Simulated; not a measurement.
# CH5ClOZn: two geometries relaxed, part 2 of 2

Are the two ends of the reaction (exchange4) separate minima, and which lies lower? Each is relaxed from a guess. Meant to form: Zn1–O5, H4–Cl2; to break: Zn1–Cl2, H4–O5. The start is a guess near the saddle point, from which both ends are pulled out.

UKS PBE-D4/def2-SVP. Earlier steps stand in the parts before.

## (4) A restrained relaxation towards end B

Springs on the bonds that form and break draw the guess towards this end; the thresholds are loose.

Input file input.yaml:

```yaml
crystal:
  periodic: [false, false, false]
  atoms:
    - { symbol: Zn, position_ang: [0.4003, -0.0567, -0.0921] }
    - { symbol: Cl, position_ang: [1.7171, 0.3135, -2.3228] }
    - { symbol: C, position_ang: [0.202, -0.1139, 1.8974] }
    - { symbol: H, position_ang: [-0.0354, 0.361, -2.3883] }
    - { symbol: O, position_ang: [-1.0834, 0.2165, -1.6898] }
    - { symbol: H, position_ang: [-0.8557, -0.1558, 2.1205] }
    - { symbol: H, position_ang: [0.6224, 0.7776, 2.3458] }
    - { symbol: H, position_ang: [0.6883, -0.9823, 2.3223] }
    - { symbol: H, position_ang: [-1.6556, -0.36, -2.1928] }
magnetization:
  spin_polarized: true
basis:
  gaussian: { orbitals: def2-SVP }
hamiltonian:
  xc: pbe
  dispersion: d4
relax:
  f_tol: 0.15
  max_steps: 25
  restrain:
    - { distance: [0, 4], at: 1.88, k: 30.0 }
    - { distance: [3, 1], at: 1.33, k: 30.0 }
    - { distance: [0, 1], at: 3.54, k: 30.0 }
    - { distance: [3, 4], at: 2.27, k: 30.0 }
output:
  orbitals: {}
```

Command:

```
$ dft run input.yaml --threads 4 --pin off --max-ram 5120MiB --backend cpu --events-out ev --progress --plain --runs-dir out
```

The program printed:

```text
Warning: RAYON_NUM_THREADS=4 ignored (pool sized by the plan → 4); use --threads N
The last accepted step is kept in <dir> (removed where the run ends without a failure and the disk answers)
Engine: dft, aarch64-unknown-linux-gnu
Functional definition: PBE
  parameter kappa = 0.804
  parameter beta = 0.06672455060314922
  exchange = pbe_x(kappa = kappa, mu = beta*pi^2/3)
  correlation = pbe_c(beta = beta)
1144 factors; their error is unknown
mean field evaluation 1: about -64063.6547 eV, gradient 6.2e1 eV
mean field evaluation 2: about -64000.8780 eV, gradient 1.3e2 eV
mean field evaluation 4: about -64078.2870 eV, gradient 1.5e1 eV
mean field evaluation 8: about -64079.1786 eV, gradient 2.6e-1 eV
mean field evaluation 16: about -64079.1276 eV, gradient 1.0e-4 eV
mean field -64079.12762979 eV, -2354.8645060021 hartree, gradient 1.0e-5 eV, S^2 0.000000; 0 other end points of the search recorded, 0 dependent functions left out
the calculation of the forces begins
reference -64079.12767295 eV, -2354.8645075883 hartree; 33, 33 occupied and 69, 69 virtual orbitals, 1144 factors
relax step   1: F+E_penalty+E_count = -64079.27031862 eV  Δ(F+E_penalty+E_count) = +0.000e0 eV  max|allowed force component| = 3.385e0 eV/Å  E_restraint = 32.06913060 eV  max|allowed force component, restraints' pulls added| = 3.569e1 eV/Å  Δτ_max = 0.0000 Å  (29 SCF iters, accepted)
  distance Zn 0 - O 4 = 2.1974 Å
  distance H 3 - Cl 1 = 1.7544 Å
  distance Zn 0 - Cl 1 = 2.6167 Å
  distance H 3 - O 4 = 1.2677 Å
these checks for a lower state are left out or cut short: starts, cluster_reference, orbital_swaps, neighbouring_geometries, increment
1144 factors; their error is unknown
mean field -64078.45875259 eV, -2354.8399252185 hartree, gradient 6.9e-6 eV, S^2 0.000000; 0 other end points of the search recorded, 0 dependent functions left out
the calculation of the forces begins
reference -64078.45879719 eV, -2354.8399268573 hartree; 33, 33 occupied and 69, 69 virtual orbitals, 1144 factors
relax step   2: F+E_penalty+E_count = -64078.60043600 eV  Δ(F+E_penalty+E_count) = +6.699e-1 eV  max|allowed force component| = 2.358e0 eV/Å  E_restraint = 14.99950720 eV  max|allowed force component, restraints' pulls added| = 2.512e1 eV/Å  Δτ_max = 0.1949 Å  (35 SCF iters, accepted)
  distance Zn 0 - O 4 = 2.1087 Å
  distance H 3 - Cl 1 = 1.5874 Å
  distance Zn 0 - Cl 1 = 2.9210 Å
  distance H 3 - O 4 = 1.5642 Å
these checks for a lower state are left out or cut short: starts, cluster_reference, orbital_swaps, neighbouring_geometries, increment
1144 factors; their error is unknown
mean field evaluation 32: about -64078.3125 eV, gradient 2.1e-4 eV
mean field -64078.31251457 eV, -2354.8345510704 hartree, gradient 1.1e-5 eV, S^2 0.000000; 0 other end points of the search recorded, 0 dependent functions left out
the calculation of the forces begins
reference -64078.31256000 eV, -2354.8345527397 hartree; 33, 33 occupied and 69, 69 virtual orbitals, 1144 factors
relax step   3: F+E_penalty+E_count = -64078.45128624 eV  Δ(F+E_penalty+E_count) = +1.491e-1 eV  max|allowed force component| = 3.040e0 eV/Å  E_restraint = 4.91423081 eV  max|allowed force component, restraints' pulls added| = 1.316e1 eV/Å  Δτ_max = 0.1949 Å  (34 SCF iters, accepted)
  distance Zn 0 - O 4 = 2.0170 Å
  distance H 3 - Cl 1 = 1.4332 Å
  distance Zn 0 - Cl 1 = 3.1479 Å
  distance H 3 - O 4 = 1.8900 Å
these checks for a lower state are left out or cut short: starts, cluster_reference, orbital_swaps, neighbouring_geometries, increment
1144 factors; their error is unknown
mean field -64078.50545470 eV, -2354.8416414893 hartree, gradient 7.8e-6 eV, S^2 0.000000; 0 other end points of the search recorded, 0 dependent functions left out
the calculation of the forces begins
reference -64078.50550063 eV, -2354.8416431770 hartree; 33, 33 occupied and 69, 69 virtual orbitals, 1144 factors
relax step   4: F+E_penalty+E_count = -64078.63965664 eV  Δ(F+E_penalty+E_count) = -1.884e-1 eV  max|allowed force component| = 2.255e0 eV/Å  E_restraint = 0.25630195 eV  max|allowed force component, restraints' pulls added| = 3.064e0 eV/Å  Δτ_max = 0.1938 Å  (33 SCF iters, accepted)
  distance Zn 0 - O 4 = 1.8844 Å
  distance H 3 - Cl 1 = 1.3190 Å
  distance Zn 0 - Cl 1 = 3.4273 Å
  distance H 3 - O 4 = 2.2048 Å
these checks for a lower state are left out or cut short: starts, cluster_reference, orbital_swaps, neighbouring_geometries, increment
1144 factors; their error is unknown
mean field -64078.73587967 eV, -2354.8501094508 hartree, gradient 6.2e-6 eV, S^2 0.000000; 0 other end points of the search recorded, 0 dependent functions left out
the calculation of the forces begins
reference -64078.73592568 eV, -2354.8501111414 hartree; 33, 33 occupied and 69, 69 virtual orbitals, 1144 factors
relax step   5: F+E_penalty+E_count = -64078.86681938 eV  Δ(F+E_penalty+E_count) = -2.272e-1 eV  max|allowed force component| = 1.016e0 eV/Å  E_restraint = 0.01424980 eV  max|allowed force component, restraints' pulls added| = 8.344e-1 eV/Å  Δτ_max = 0.1938 Å  (35 SCF iters, accepted)
  distance Zn 0 - O 4 = 1.8495 Å
  distance H 3 - Cl 1 = 1.3289 Å
  distance Zn 0 - Cl 1 = 3.5434 Å
  distance H 3 - O 4 = 2.2722 Å
these checks for a lower state are left out or cut short: starts, cluster_reference, orbital_swaps, neighbouring_geometries, increment
1144 factors; their error is unknown
mean field -64078.88161953 eV, -2354.8554652918 hartree, gradient 8.0e-6 eV, S^2 0.000000; 0 other end points of the search recorded, 0 dependent functions left out
the calculation of the forces begins
reference -64078.88166542 eV, -2354.8554669781 hartree; 33, 33 occupied and 69, 69 virtual orbitals, 1144 factors
relax step   6: F+E_penalty+E_count = -64079.01250921 eV  Δ(F+E_penalty+E_count) = -1.457e-1 eV  max|allowed force component| = 7.272e-1 eV/Å  E_restraint = 0.01746344 eV  max|allowed force component, restraints' pulls added| = 7.260e-1 eV/Å  Δτ_max = 0.2000 Å  (36 SCF iters, accepted)
  distance Zn 0 - O 4 = 1.8498 Å
  distance H 3 - Cl 1 = 1.3272 Å
  distance Zn 0 - Cl 1 = 3.5555 Å
  distance H 3 - O 4 = 2.2690 Å
these checks for a lower state are left out or cut short: starts, cluster_reference, orbital_swaps, neighbouring_geometries, increment
1144 factors; their error is unknown
mean field evaluation 64: about -64078.8745 eV, gradient 2.3e-4 eV
mean field -64078.87454139 eV, -2354.8552051750 hartree, gradient 6.4e-6 eV, S^2 0.000000; 0 other end points of the search recorded, 0 dependent functions left out
the calculation of the forces begins
reference -64078.87458714 eV, -2354.8552068561 hartree; 33, 33 occupied and 69, 69 virtual orbitals, 1144 factors
relax step   7: F+E_penalty+E_count = -64079.00666132 eV  Δ(F+E_penalty+E_count) = +5.848e-3 eV  max|allowed force component| = 1.041e0 eV/Å  E_restraint = 0.02126272 eV  max|allowed force component, restraints' pulls added| = 2.029e0 eV/Å  Δτ_max = 0.1904 Å  (35 SCF iters, rejected (line search))
  distance Zn 0 - O 4 = 1.8665 Å
  distance H 3 - Cl 1 = 1.3531 Å
  distance Zn 0 - Cl 1 = 3.5341 Å
  distance H 3 - O 4 = 2.2442 Å
these checks for a lower state are left out or cut short: starts, cluster_reference, orbital_swaps, neighbouring_geometries, increment
1144 factors; their error is unknown
mean field -64078.93078550 eV, -2354.8572721079 hartree, gradient 1.3e-5 eV, S^2 0.000000; 0 other end points of the search recorded, 0 dependent functions left out
the calculation of the forces begins
reference -64078.93083125 eV, -2354.8572737890 hartree; 33, 33 occupied and 69, 69 virtual orbitals, 1144 factors
relax step   8: F+E_penalty+E_count = -64079.06235746 eV  Δ(F+E_penalty+E_count) = -4.985e-2 eV  max|allowed force component| = 6.955e-1 eV/Å  E_restraint = 0.01230626 eV  max|allowed force component, restraints' pulls added| = 2.583e-1 eV/Å  Δτ_max = 0.0952 Å  (30 SCF iters, accepted)
  distance Zn 0 - O 4 = 1.8544 Å
  distance H 3 - Cl 1 = 1.3225 Å
  distance Zn 0 - Cl 1 = 3.5445 Å
  distance H 3 - O 4 = 2.2606 Å
these checks for a lower state are left out or cut short: starts, cluster_reference, orbital_swaps, neighbouring_geometries, increment
1144 factors; their error is unknown
mean field -64078.94894447 eV, -2354.8579394378 hartree, gradient 2.4e-5 eV, S^2 0.000000; 0 other end points of the search recorded, 0 dependent functions left out
the calculation of the forces begins
reference -64078.94899007 eV, -2354.8579411133 hartree; 33, 33 occupied and 69, 69 virtual orbitals, 1144 factors
relax step   9: F+E_penalty+E_count = -64079.08125515 eV  Δ(F+E_penalty+E_count) = -1.890e-2 eV  max|allowed force component| = 6.754e-1 eV/Å  E_restraint = 0.01244926 eV  max|allowed force component, restraints' pulls added| = 2.697e-2 eV/Å  Δτ_max = 0.0976 Å  (29 SCF iters, accepted)
  distance Zn 0 - O 4 = 1.8569 Å
  distance H 3 - Cl 1 = 1.3203 Å
  distance Zn 0 - Cl 1 = 3.5386 Å
  distance H 3 - O 4 = 2.2558 Å
1144 factors; their error is unknown
mean field evaluation 96: about -64078.9489 eV, gradient 4.6e-4 eV
mean field -64078.94894447 eV, -2354.8579394378 hartree, gradient 2.3e-5 eV, S^2 0.000000; 1 other end points of the search recorded, 0 dependent functions left out
the calculation of the forces begins
reference -64078.94899007 eV, -2354.8579411133 hartree; 33, 33 occupied and 69, 69 virtual orbitals, 1144 factors
Total energy: -64079.08130075 eV, -2354.8628034412 hartree
Atom 0 at    -0.571609    -0.003494     0.058516 Å, force    -0.293234     0.106488    -0.636766 eV/Å
Atom 1 at     1.939525     0.352232    -2.409176 Å, force    -0.310261     0.039510     0.012399 eV/Å
Atom 2 at     0.133289    -0.110874     1.847967 Å, force     0.026975    -0.005568     0.002700 eV/Å
Atom 3 at     0.638579     0.539066    -2.534948 Å, force    -0.093890    -0.106589     0.211608 eV/Å
Atom 4 at    -1.388303     0.238822    -1.591499 Å, force     0.675414    -0.041207     0.433084 eV/Å
Atom 5 at    -0.694058    -0.130220     2.586060 Å, force     0.009198    -0.002258     0.003143 eV/Å
Atom 6 at     0.775897     0.766334     2.067374 Å, force    -0.011280    -0.013044    -0.016281 eV/Å
Atom 7 at     0.743807    -1.026932     1.982714 Å, force    -0.011826     0.015648    -0.008897 eV/Å
Atom 8 at    -1.577127    -0.625034    -2.006808 Å, force     0.008905     0.007019    -0.000991 eV/Å
Dipole moment:    -0.223913    -0.288637     0.279503 e Å
```

Wall time 29 s (4 threads of Arm Neoverse N1, shared host); peak memory 0.19 GiB.

Step by step:

```
step  energy from step 1 (eV)  largest force component (eV/Å)
   1                   0.0000                          3.3853
   2                   0.6699                          2.3577
   3                   0.8190                          3.0404
   4                   0.6307                          2.2547
   5                   0.4035                          1.0160
   6                   0.2578                          0.7272
  7x                   0.2637                          1.0415
   8                   0.2080                          0.6955
   9                   0.1891                          0.6754
```

Step 1 is the start. 1 step was tried and not accepted (7; marked x where the table lists them). Energies and forces in the table leave out the springs, which the log lists apart; the run stops on the force with the springs' pull added.

After: Bond lengths: Zn1–C3 1.926 Å, Cl2–H4 1.320 Å, Zn1–O5 1.857 Å, C3–H6 1.109 Å, C3–H7 1.109 Å, C3–H8 1.109 Å, O5–H9 0.977 Å. Angles: Zn1–C3–H6 110.3°, Zn1–C3–H7 110.6°, Zn1–C3–H8 111.1°, H6–C3–H7 108.3°, H6–C3–H8 108.4°, H7–C3–H8 108.1°, C3–Zn1–O5 173.5°, Zn1–O5–H9 110.3°.

Pairs that crossed the distance rule for bonds on the way: came closer Cl2–H4; moved apart Zn1–Cl2.

## (5) End point B

It starts where the restrained run ended.

Input file input.yaml:

```yaml
crystal:
  periodic: [false, false, false]
  atoms:
    - { symbol: Zn, position_ang: [-0.571609, -0.003494, 0.058516] }
    - { symbol: Cl, position_ang: [1.939525, 0.352232, -2.409176] }
    - { symbol: C, position_ang: [0.133289, -0.110874, 1.847967] }
    - { symbol: H, position_ang: [0.638579, 0.539066, -2.534948] }
    - { symbol: O, position_ang: [-1.388303, 0.238822, -1.591499] }
    - { symbol: H, position_ang: [-0.694058, -0.13022, 2.58606] }
    - { symbol: H, position_ang: [0.775897, 0.766334, 2.067374] }
    - { symbol: H, position_ang: [0.743807, -1.026932, 1.982714] }
    - { symbol: H, position_ang: [-1.577127, -0.625034, -2.006808] }
magnetization:
  spin_polarized: true
basis:
  gaussian: { orbitals: def2-SVP }
hamiltonian:
  xc: pbe
  dispersion: d4
relax:
  f_tol: 0.03
  max_steps: 50
output:
  orbitals: {}
```

Command:

```
$ dft run input.yaml --threads 4 --pin off --max-ram 5120MiB --backend cpu --events-out ev --progress --plain --runs-dir out
```

The program printed (excerpt; [...] marks lines left out):

```text
Warning: RAYON_NUM_THREADS=4 ignored (pool sized by the plan → 4); use --threads N
[...]
[... 1 set-up line as earlier in the session ...]
[...]
1144 factors; their error is unknown
[...]
mean field -64078.94895438 eV, -2354.8579398019 hartree, gradient 4.7e-5 eV, S^2 0.000000; 0 other end points of the search recorded, 0 dependent functions left out
[...]
reference -64078.94900001 eV, -2354.8579414788 hartree; 33, 33 occupied and 69, 69 virtual orbitals, 1144 factors
relax step   1: F+E_penalty+E_count = -64079.08126505 eV  Δ(F+E_penalty+E_count) = +0.000e0 eV  max|allowed force component| = 6.752e-1 eV/Å  Δτ_max = 0.0000 Å  (29 SCF iters, accepted)
[...]
relax step   4: F+E_penalty+E_count = -64079.39219984 eV  Δ(F+E_penalty+E_count) = -6.777e-2 eV  max|allowed force component| = 5.564e-1 eV/Å  Δτ_max = 0.1745 Å  (29 SCF iters, accepted)
[...]
relax step   7: F+E_penalty+E_count = -64079.63947940 eV  Δ(F+E_penalty+E_count) = -8.816e-2 eV  max|allowed force component| = 8.722e-1 eV/Å  Δτ_max = 0.0646 Å  (29 SCF iters, accepted)
[...]
relax step  10: F+E_penalty+E_count = -64080.15468107 eV  Δ(F+E_penalty+E_count) = -1.974e-1 eV  max|allowed force component| = 9.335e-1 eV/Å  Δτ_max = 0.1996 Å  (29 SCF iters, accepted)
[...]
relax step  11: F+E_penalty+E_count = -64080.21020907 eV  Δ(F+E_penalty+E_count) = -5.553e-2 eV  max|allowed force component| = 6.207e-1 eV/Å  Δτ_max = 0.1951 Å  (28 SCF iters, accepted)
[...]
relax step  12: F+E_penalty+E_count = -64080.28096953 eV  Δ(F+E_penalty+E_count) = -7.076e-2 eV  max|allowed force component| = 2.974e-1 eV/Å  Δτ_max = 0.1997 Å  (29 SCF iters, accepted)
[...]
1144 factors; their error is unknown
[...]
mean field -64080.14524896 eV, -2354.9019028167 hartree, gradient 1.5e-5 eV, S^2 0.000000; 0 other end points of the search recorded, 0 dependent functions left out
[...]
reference -64080.14529146 eV, -2354.9019043785 hartree; 33, 33 occupied and 69, 69 virtual orbitals, 1144 factors
```

## (6) The log goes on: end point B relaxed

Output, continued (excerpt; [...] marks lines left out):

```text
relax step  13: F+E_penalty+E_count = -64080.29330509 eV  Δ(F+E_penalty+E_count) = -1.234e-2 eV  max|allowed force component| = 3.592e-1 eV/Å  Δτ_max = 0.1999 Å  (28 SCF iters, accepted)
[...]
relax step  19: F+E_penalty+E_count = -64080.32029361 eV  Δ(F+E_penalty+E_count) = -7.776e-5 eV  max|allowed force component| = 3.617e-2 eV/Å  Δτ_max = 0.0042 Å  (24 SCF iters, accepted)
[...]
relax step  20: F+E_penalty+E_count = -64080.32037628 eV  Δ(F+E_penalty+E_count) = -8.268e-5 eV  max|allowed force component| = 1.054e-2 eV/Å  Δτ_max = 0.0050 Å  (23 SCF iters, accepted)
1144 factors; their error is unknown
[...]
mean field -64080.17112241 eV, -2354.9028536485 hartree, gradient 2.3e-5 eV, S^2 0.000000; 1 other end points of the search recorded, 0 dependent functions left out
[...]
reference -64080.17116484 eV, -2354.9028552077 hartree; 33, 33 occupied and 69, 69 virtual orbitals, 1144 factors
Total energy: -64080.32041871 eV, -2354.9083401865 hartree
Atom 0 at     0.612934     0.184415    -0.191478 Å, force     0.002400    -0.000906    -0.000458 eV/Å
Atom 1 at     1.827277     0.468254    -2.010065 Å, force    -0.000874     0.001615     0.000226 eV/Å
Atom 2 at     0.213540    -0.098867     1.690058 Å, force     0.001541     0.001111     0.000106 eV/Å
Atom 3 at    -0.441113     0.330859    -2.336391 Å, force     0.010542     0.008264    -0.003993 eV/Å
Atom 4 at    -1.097089     0.222632    -1.601386 Å, force    -0.005945    -0.010305    -0.004314 eV/Å
Atom 5 at    -0.875623    -0.012684     1.878521 Å, force    -0.000128     0.000878     0.001095 eV/Å
Atom 6 at     0.733844     0.651022     2.319697 Å, force     0.000132    -0.001004     0.000698 eV/Å
Atom 7 at     0.545386    -1.103690     2.022565 Å, force    -0.001883    -0.000163    -0.000396 eV/Å
Atom 8 at    -1.519156    -0.642041    -1.771321 Å, force    -0.005786     0.000509     0.007036 eV/Å
Dipole moment:    -0.550656    -0.318009    -0.019505 e Å
```

It took 60 s on 4 threads of Arm Neoverse N1, shared host; peak memory 0.19 GiB.

The steps of the relaxation:

```
step  energy from step 1 (eV)  largest force component (eV/Å)
   1                   0.0000                          0.6752
   2                  -0.1588                          0.5953
   3                  -0.2432                          0.8193
   4                  -0.3109                          0.5564
   5                  -0.3895                          0.5565
   6                  -0.4701                          0.7176
   7                  -0.5582                          0.8722
   8                  -0.6704                          1.0484
   9                  -0.8760                          2.7974
  10                  -1.0734                          0.9335
  11                  -1.1289                          0.6207
  12                  -1.1997                          0.2974
  13                  -1.2120                          0.3592
  14                  -1.2211                          0.3079
 15x                  -1.2180                          0.2621
  16                  -1.2370                          0.1294
  17                  -1.2387                          0.0630
  18                  -1.2390                          0.0328
  19                  -1.2390                          0.0362
  20                  -1.2391                          0.0105
```

Step 1 is the start. 1 step was tried and not accepted (15; marked x where the table lists them).

After: Bond lengths: Zn1–Cl2 2.205 Å, Zn1–C3 1.944 Å, Zn1–O5 2.217 Å, H4–O5 0.991 Å, C3–H6 1.109 Å, C3–H7 1.109 Å, C3–H8 1.109 Å, O5–H9 0.977 Å. Angles: Cl2–Zn1–C3 158.4°, Cl2–Zn1–O5 84.1°, C3–Zn1–O5 117.4°, Zn1–C3–H6 110.8°, Zn1–C3–H7 110.8°, Zn1–C3–H8 111.1°, H6–C3–H7 108.2°, H6–C3–H8 108.3°, H7–C3–H8 107.6°, Zn1–O5–H4 87.9°, Zn1–O5–H9 115.4°, H4–O5–H9 104.7°.

Pairs that crossed the distance rule for bonds on the way: came closer Zn1–Cl2, H4–O5; moved apart Cl2–H4.

## (7) Results

What follows sums up all 2 parts.

```
                           quantity                     value
                              end A   8 moves, 0.367 eV lower
                              end B  18 moves, 1.239 eV lower
largest difference between the ends                    0.18 Å
            end B relative to end A                 -0.001 eV
```

The two relaxations end at one structure, within 0.18 Å: no second minimum was found from this start, which doesn't rule one out.
